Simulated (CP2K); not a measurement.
# C5H11NO (pivalamide): PM3, part 2 of 2

CP2K 2026.2. Earlier steps stand in the parts before.

## Step 3: The doublet cation

Input file molecule.pdb:

```
HETATM    1 C    MOL A   1       0.920   0.707   0.998  1.00  0.00           C
HETATM    2 C    MOL A   1       0.192  -0.182  -0.017  1.00  0.00           C
HETATM    3 C    MOL A   1       1.215  -1.027  -0.778  1.00  0.00           C
HETATM    4 C    MOL A   1      -0.804  -1.104   0.695  1.00  0.00           C
HETATM    5 C    MOL A   1      -0.558   0.696  -1.029  1.00  0.00           C
HETATM    6 N    MOL A   1      -1.494   1.516  -0.493  1.00  0.00           N
HETATM    7 O    MOL A   1      -0.349   0.674  -2.220  1.00  0.00           O
HETATM    8 H    MOL A   1       1.517   0.088   1.665  1.00  0.00           H
HETATM    9 H    MOL A   1       1.584   1.399   0.485  1.00  0.00           H
HETATM   10 H    MOL A   1       0.225   1.283   1.605  1.00  0.00           H
HETATM   11 H    MOL A   1       0.714  -1.646  -1.517  1.00  0.00           H
HETATM   12 H    MOL A   1       1.763  -1.668  -0.091  1.00  0.00           H
HETATM   13 H    MOL A   1       1.918  -0.385  -1.301  1.00  0.00           H
HETATM   14 H    MOL A   1      -1.351  -1.700  -0.032  1.00  0.00           H
HETATM   15 H    MOL A   1      -0.269  -1.779   1.359  1.00  0.00           H
HETATM   16 H    MOL A   1      -1.522  -0.543   1.289  1.00  0.00           H
HETATM   17 H    MOL A   1      -1.684   1.556   0.491  1.00  0.00           H
HETATM   18 H    MOL A   1      -2.015   2.115  -1.110  1.00  0.00           H
END
```

Input file qs.inp:

```
&GLOBAL
    PROJECT_NAME qs
    RUN_TYPE ENERGY_FORCE
    PRINT_LEVEL MEDIUM
&END GLOBAL

&FORCE_EVAL
    METHOD QUICKSTEP
    &DFT
        CHARGE 1
        MULTIPLICITY 2
        LSD T
        # Quickstep
        &QS
            METHOD PM3
            EPS_DEFAULT 1.0E-10
            &SE
                &COULOMB
                    CUTOFF [angstrom] 50
                    RC_RANGE [angstrom] 0
                &END COULOMB
                &EXCHANGE
                    CUTOFF [angstrom] 50
                    RC_RANGE [angstrom] 0
                &END EXCHANGE
            &END SE
        &END QS
        &POISSON
            PERIODIC NONE
            POISSON_SOLVER ANALYTIC
        &END POISSON
        # self-consistent field
        &SCF
            SCF_GUESS ATOMIC
            EPS_SCF 1.0E-06
            MAX_SCF 100
            ADDED_MOS 2
            &DIAGONALIZATION
                ALGORITHM STANDARD
            &END DIAGONALIZATION
            &MIXING
                METHOD DIRECT_P_MIXING
                ALPHA 0.4
            &END MIXING
        &END SCF
        # extra output
        &PRINT
            &MOMENTS
                PERIODIC F
                REFERENCE COM
                MAX_MOMENT 1
            &END MOMENTS
            &MO ON
                ENERGIES T
                OCCUPATION_NUMBERS T
                NDIGITS 6
                &EACH
                    QS_SCF 0
                &END EACH
                ADD_LAST NUMERIC
            &END MO
            &HIRSHFELD OFF
            &END HIRSHFELD
        &END PRINT
    &END DFT
    # atoms, cell and kinds
    &SUBSYS
        # box in angstrom
        &CELL
            ABC [angstrom] 15.9 15.9 15.9
            PERIODIC NONE
        &END CELL
        &TOPOLOGY
            COORD_FILE_NAME molecule.pdb
            COORD_FILE_FORMAT PDB
            CONN_FILE_FORMAT OFF
            &CENTER_COORDINATES
            &END CENTER_COORDINATES
        &END TOPOLOGY
    &END SUBSYS
    &PRINT
        &FORCES ON
        &END FORCES
    &END PRINT
&END FORCE_EVAL
```

Launch:

```bash
OMP_NUM_THREADS=1 cp2k.psmp -i qs.inp > qs.out 2>&1
```

What it wrote:

```text
CP2K| version string:                                       CP2K version 2026.2
 CP2K| Input file name                                                    qs.inp

 GLOBAL| Basis set file name                                           BASIS_SET
 GLOBAL| Potential file name                                           POTENTIAL
 GLOBAL| Coordinate file name                                       molecule.pdb
 GLOBAL| Method name                                                        CP2K
 GLOBAL| Project name                                                         qs
 GLOBAL| Run type                                                   ENERGY_FORCE
 GLOBAL| FFT library                                                       FFTW3
 GLOBAL| Diagonalization library                                       ScaLAPACK
 GLOBAL| Global print level                                               MEDIUM
 GLOBAL| Total number of message passing processes                             1
 GLOBAL| Number of threads for this process                                    1
 GLOBAL| CPU model name                                                  UNKNOWN

 CELL| Volume [angstrom^3]:                                          4019.679000
 CELL| Vector a [angstrom]:      15.900     0.000     0.000   |a| =    15.900000
 CELL| Vector b [angstrom]:       0.000    15.900     0.000   |b| =    15.900000
 CELL| Vector c [angstrom]:       0.000     0.000    15.900   |c| =    15.900000
 CELL| Angle (b,c), alpha [degree]:                                    90.000000
 CELL| Angle (a,c), beta  [degree]:                                    90.000000
 CELL| Angle (a,b), gamma [degree]:                                    90.000000
 CELL| Numerically orthorhombic:                                             YES
 CELL| Periodicity                                                          NONE

                                   2008 - 2015

 SEMIEMPIRICAL|                             Coulomb Integral cutoff/taper values
 SEMIEMPIRICAL| Cutoff [a.u.]                                             94.486
 SEMIEMPIRICAL| Taper  [a.u.]                                             94.486
 SEMIEMPIRICAL| Range  [a.u.]                                              0.000

 SEMIEMPIRICAL|                            Exchange Integral cutoff/taper values
 SEMIEMPIRICAL| Cutoff [a.u.]                                             94.486
 SEMIEMPIRICAL| Taper  [a.u.]                                             94.486
 SEMIEMPIRICAL| Range  [a.u.]                                              0.000

 ATOMIC KIND INFORMATION

  1. Atomic kind: C                                     Number of atoms:       5

     Orbital Basis Set                                             Carbon_STO-6G

       Number of orbital shell sets:                                           2
       Number of orbital shells:                                               2
       Number of primitive Cartesian functions:                               12
       Number of Cartesian basis functions:                                    4
       Number of spherical basis functions:                                    4
       Norm type:                                                              2

     AE Potential information for                                         Carbon
       Gaussian exponent of the core charge distribution:               3.373250
       Electronic configuration (s p d ...):                       2   2   0   0

  2. Atomic kind: N                                     Number of atoms:       1

     Orbital Basis Set                                           Nitrogen_STO-6G

       Number of orbital shell sets:                                           2
       Number of orbital shells:                                               2
       Number of primitive Cartesian functions:                               12
       Number of Cartesian basis functions:                                    4
       Number of spherical basis functions:                                    4
       Norm type:                                                              2

     AE Potential information for                                       Nitrogen
       Gaussian exponent of the core charge distribution:               3.555556
       Electronic configuration (s p d ...):                       2   3   0   0

  3. Atomic kind: O                                     Number of atoms:       1

     Orbital Basis Set                                             Oxygen_STO-6G

       Number of orbital shell sets:                                           2
       Number of orbital shells:                                               2
       Number of primitive Cartesian functions:                               12
       Number of Cartesian basis functions:                                    4
       Number of spherical basis functions:                                    4
       Norm type:                                                              2

     AE Potential information for                                         Oxygen
       Gaussian exponent of the core charge distribution:               3.753049
       Electronic configuration (s p d ...):                       2   4   0   0

  4. Atomic kind: H                                     Number of atoms:      11

     Orbital Basis Set                                           Hydrogen_STO-6G

       Number of orbital shell sets:                                           1
       Number of orbital shells:                                               1
       Number of primitive Cartesian functions:                                6
       Number of Cartesian basis functions:                                    1
       Number of spherical basis functions:                                    1
       Norm type:                                                              2

     AE Potential information for                                       Hydrogen
       Gaussian exponent of the core charge distribution:              12.500000
       Electronic configuration (s p d ...):                       1   0   0   0

 MOLECULE KIND INFORMATION

 All atoms are their own molecule, skipping detailed information

 TOTAL NUMBERS AND MAXIMUM NUMBERS

  Total number of            - Atomic kinds:                                   4
                             - Atoms:                                         18
                             - Shell sets:                                    25
                             - Shells:                                        25
                             - Primitive Cartesian functions:                150
                             - Cartesian basis functions:                     39
                             - Spherical basis functions:                     39

  Maximum angular momentum of the orbital basis functions:                     1

 MODULE QUICKSTEP: ATOMIC COORDINATES IN ANGSTROM

   Atom Kind Element         X             Y             Z       Z(eff)     Mass
      1    1 C     6      8.918500      8.489000      9.225500   4.0000  12.0107
      2    1 C     6      8.190500      7.600000      8.210500   4.0000  12.0107
      3    1 C     6      9.213500      6.755000      7.449500   4.0000  12.0107
[... 14 lines of this table left out ...]
     18    4 H     1      5.983500      9.897000      7.117500   1.0000   1.0079

 SCF PARAMETERS         Density guess:                                    ATOMIC
                        --------------------------------------------------------
                        max_scf:                                             100
                        max_scf_history:                                       0
                        max_diis:                                              4
                        --------------------------------------------------------
                        eps_scf:                                        1.00E-06
                        eps_scf_history:                                0.00E+00
                        eps_diis:                                       1.00E-01
                        eps_eigval:                                     1.00E-05
                        --------------------------------------------------------
                        level_shift [a.u.]:                             0.000000
                        added MOs                                         2    2
                        --------------------------------------------------------
                        Mixing method:                           DIRECT_P_MIXING
                        --------------------------------------------------------
                        No outer SCF

 PW_GRID| Information for grid number                                          1
 PW_GRID| Cutoff [a.u.]                                                      1.0
 PW_GRID| spherical cutoff:                                                   NO
 PW_GRID|   Bounds   1             -7       7                Points:          15
 PW_GRID|   Bounds   2             -7       7                Points:          15
 PW_GRID|   Bounds   3             -7       7                Points:          15
 PW_GRID| Volume element (a.u.^3)   8.037         Volume (a.u.^3)     27126.1388
 PW_GRID| Grid span                                                    FULLSPACE

 POISSON| Solver                                                        ANALYTIC
 POISSON| Periodicity                                                       NONE

 Extrapolation method: initial_guess

 Spin 1

 Number of electrons:                                                         21
 Number of occupied orbitals:                                                 21
 Number of molecular orbitals:                                                23

 Spin 2

 Number of electrons:                                                         20
 Number of occupied orbitals:                                                 20
 Number of molecular orbitals:                                                22

 Number of orbital functions:                                                 39
 Number of independent orbital functions:                                     39

 SCF WAVEFUNCTION OPTIMIZATION

  Step     Update method      Time    Convergence         Total energy    Change
  ------------------------------------------------------------------------------
     1 P_Mix/Diag. 0.40E+00    0.0     0.37695002       -32.2514757299 -3.23E+01
     2 P_Mix/Diag. 0.40E+00    0.0     0.23817000       -36.2170773371 -3.97E+00
     3 P_Mix/Diag. 0.40E+00    0.0     0.14617049       -39.1654469081 -2.95E+00
     4 P_Mix/Diag. 0.40E+00    0.0     0.09061560       -41.1495068099 -1.98E+00
     5 DIIS/Diag.  0.55E-02    0.0     0.09686273       -42.4205612371 -1.27E+00
     6 DIIS/Diag.  0.40E-02    0.0     0.01324430       -44.4536756588 -2.03E+00
     7 DIIS/Diag.  0.60E-02    0.0     0.00841934       -44.4522998950  1.38E-03
     8 DIIS/Diag.  0.53E-02    0.0     0.05099319       -44.4529317345 -6.32E-04
     9 DIIS/Diag.  0.38E-02    0.0     0.01957755       -44.4536270629 -6.95E-04
    10 DIIS/Diag.  0.74E-03    0.0     0.00221676       -44.4545800212 -9.53E-04
    11 DIIS/Diag.  0.55E-03    0.0     0.00553004       -44.4546051434 -2.51E-05
    12 DIIS/Diag.  0.13E-03    0.0     0.00097103       -44.4546361745 -3.10E-05
    13 DIIS/Diag.  0.29E-04    0.0     0.00017610       -44.4546371492 -9.75E-07
    14 DIIS/Diag.  0.95E-05    0.0     0.00005841       -44.4546372138 -6.46E-08
    15 DIIS/Diag.  0.28E-05    0.0     0.00001056       -44.4546372183 -4.52E-09
    16 DIIS/Diag.  0.24E-05    0.0     0.00001613       -44.4546372185 -2.16E-10
    17 DIIS/Diag.  0.19E-05    0.0     0.00000704       -44.4546372187 -1.80E-10
    18 DIIS/Diag.  0.18E-05    0.0     0.00001259       -44.4546372188 -5.78E-11
    19 DIIS/Diag.  0.14E-05    0.0     0.00001579       -44.4546372189 -9.01E-11
    20 DIIS/Diag.  0.97E-06    0.0     0.00000874       -44.4546372189 -8.82E-11
    21 DIIS/Diag.  0.73E-06    0.0     0.00000823       -44.4546372190 -3.44E-11
    22 DIIS/Diag.  0.50E-06    0.0     0.00001010       -44.4546372190 -2.49E-11
    23 DIIS/Diag.  0.22E-06    0.0     0.00000672       -44.4546372190 -1.82E-11
    24 DIIS/Diag.  0.98E-07    0.0     0.00000279       -44.4546372190 -5.22E-12
    25 DIIS/Diag.  0.75E-07    0.0     0.00000143       -44.4546372190 -7.25E-13
    26 DIIS/Diag.  0.79E-07    0.0     0.00000392       -44.4546372190 -7.11E-14
    27 DIIS/Diag.  0.71E-07    0.0     0.00000161       -44.4546372190 -2.42E-13
    28 DIIS/Diag.  0.53E-07    0.0     0.00000043       -44.4546372190 -3.98E-13

  *** SCF run converged in    28 steps ***

  Core-core repulsion energy [eV]:                           4388.82450981370675
  Core Hamiltonian energy [eV]:                             -1823.03024156778133
  Two-electron integral energy [eV]:                        -7550.93293163374528
  Electronic energy [eV]:                                   -5598.49670738465375

  Total energy [eV]:                                        -1209.67219757094676

  Atomic reference energy [eV]:                              1216.30033998306772
  Heat of formation [kcal/mol]:                               152.84860724151974

 MO| ALPHA EIGENVALUES AND OCCUPATION NUMBERS
 MO|
 MO|  Index      Eigenvalue [a.u.]        Eigenvalue [eV]             Occupation
 MO|      1              -1.706733             -46.442575               1.000000
 MO|      2              -1.530017             -41.633880               1.000000
 MO|      3              -1.364576             -37.132014               1.000000
[... 19 lines of this table left out ...]
 MO|     23              -0.200649              -5.459944               0.000000
 MO| Sum:                                                              21.000000
 MO| E(Fermi):           -0.614380 a.u.        -16.718120 eV
 MO| Band gap:            0.411922 a.u.         11.208961 eV

 MO| BETA EIGENVALUES AND OCCUPATION NUMBERS
 MO|
 MO|  Index      Eigenvalue [a.u.]        Eigenvalue [eV]             Occupation
 MO|      1              -1.707954             -46.475789               1.000000
 MO|      2              -1.528221             -41.585006               1.000000
 MO|      3              -1.349955             -36.734143               1.000000
[... 18 lines of this table left out ...]
 MO|     22              -0.191098              -5.200054               0.000000
 MO| Sum:                                                              20.000000
 MO| E(Fermi):           -0.614135 a.u.        -16.711474 eV
 MO| Band gap:            0.296687 a.u.          8.073268 eV

 POPULATION ANALYSIS

 # Atom  Element  Kind  Atomic population (alpha,beta)   Net charge  Spin moment
      1     C        1           2.058003     2.064454    -0.122457    -0.006452
      2     C        1           2.047480     2.031361    -0.078840     0.016119
      3     C        1           2.053822     2.055406    -0.109227    -0.001584
[... 14 lines of this table left out ...]
     18     H        4           0.445278     0.472236     0.082485    -0.026958
 # Total charge and spin        21.000000    20.000000     1.000000

 SE_DIPOLE| Dipole type                                             non-periodic
 SE_DIPOLE| Moment [a.u.]           1.93925516      -1.78930335      -0.55601365
 SE_DIPOLE| Moment [Debye]          4.92909448      -4.54795505      -1.41324560
 SE_DIPOLE| Derivative [a.u.]       0.00000000       0.00000000       0.00000000

 ENERGY| Total FORCE_EVAL ( QS ) energy [hartree]            -44.454637219028797

 FORCES| Atomic forces [hartree/bohr]
 FORCES|   Atom     x               y               z               |f|
 FORCES|      1 -6.28100235E-03 -4.52563757E-03 -1.05402273E-02   1.30777972E-02
 FORCES|      2  8.55133143E-03 -8.94111049E-03  7.13987206E-03   1.42844846E-02
 FORCES|      3 -7.06142230E-03  5.54388622E-03  5.65406963E-03   1.06097532E-02
[... 15 lines of this table left out ...]
 FORCES| Sum     3.06178694E-15 -2.84494650E-16  1.40165657E-15
 FORCES| Total atomic force                                       3.37936645E-15

 MEMORY| Estimated peak process memory [MiB]                                 139

 -------------------------------------------------------------------------------
 ----                             MULTIGRID INFO                            ----
 -------------------------------------------------------------------------------
 total grid count     :          1806              cutoff [a.u.]            1.00

 -------------------------------------------------------------------------------
 -                                                                             -
 -                                T I M I N G                                  -
 -                                                                             -
 -------------------------------------------------------------------------------
 SUBROUTINE                       CALLS  ASD         SELF TIME        TOTAL TIME
                                MAXIMUM       AVERAGE  MAXIMUM  AVERAGE  MAXIMUM
 CP2K                                 1  1.0    0.004    0.004    0.168    0.168
 qs_forces                            1  2.0    0.000    0.000    0.155    0.155
 qs_energies                          1  3.0    0.000    0.000    0.148    0.148
 scf_env_do_scf                       1  4.0    0.000    0.000    0.144    0.144
 scf_env_do_scf_inner_loop           28  5.0    0.002    0.002    0.144    0.144
 qs_scf_new_mos                      28  6.0    0.000    0.000    0.099    0.099
 calculate_dm_sparse                 56  7.0    0.000    0.000    0.054    0.054
 cp_dbcsr_plus_fm_fm_t               56  8.0    0.001    0.001    0.053    0.053
 rebuild_ks_matrix                   29  6.9    0.000    0.000    0.041    0.041
 build_se_fock_matrix                29  7.9    0.000    0.000    0.040    0.040
 dbcsr_multiply_generic              56  9.0    0.002    0.002    0.040    0.040
 qs_ks_update_qs_env                 28  6.0    0.000    0.000    0.038    0.038
 build_fock_matrix_coulomb           29  8.9    0.013    0.013    0.027    0.027
 make_m2s                           112 10.0    0.001    0.001    0.018    0.018
 eigensolver_simple                  56  7.0    0.002    0.002    0.018    0.018
 -------------------------------------------------------------------------------

 -------------------------------------------------------------------------------
```

Run time: 0.54 s. Hardware: 1 thread of Arm Neoverse N1, shared host; peak memory 0.14 GiB.

## Step 4: Summary of results

The summary covers parts 1 to 2.

Level: PM3.

| quantity | value |
| --- | --- |
| singlet C5H11NO: total energy | -44.79314 Eh |
| singlet C5H11NO: dipole moment | 3.55 D |
| singlet C5H11NO: HOMO energy | -9.80 eV |
| singlet C5H11NO: LUMO energy | 1.54 eV |
| singlet C5H11NO: HOMO–LUMO gap | 11.35 eV |
| singlet C5H11NO: heat of formation at this unrelaxed shape | -59.6 kcal/mol |
| singlet C5H11NO: largest force on an atom | 2.908 eV/Å |
| doublet cation: total energy | -44.45464 Eh |
| doublet cation: HOMO energy (highest over α and β) | -16.71 eV |
| doublet cation: LUMO energy (lowest over α and β) | -8.64 eV |
| doublet cation: heat of formation at this unrelaxed shape | 152.8 kcal/mol |
| doublet cation: largest force on an atom | 4.825 eV/Å |
| vertical ionisation energy (to the doublet cation) | 9.211 eV |

**Reading.** The vertical ionisation energy comes to 9.21 eV (212 kcal/mol). The largest force (singlet C5H11NO) is 2.91 eV/Å: the shape isn't a stationary point for this species at this level.
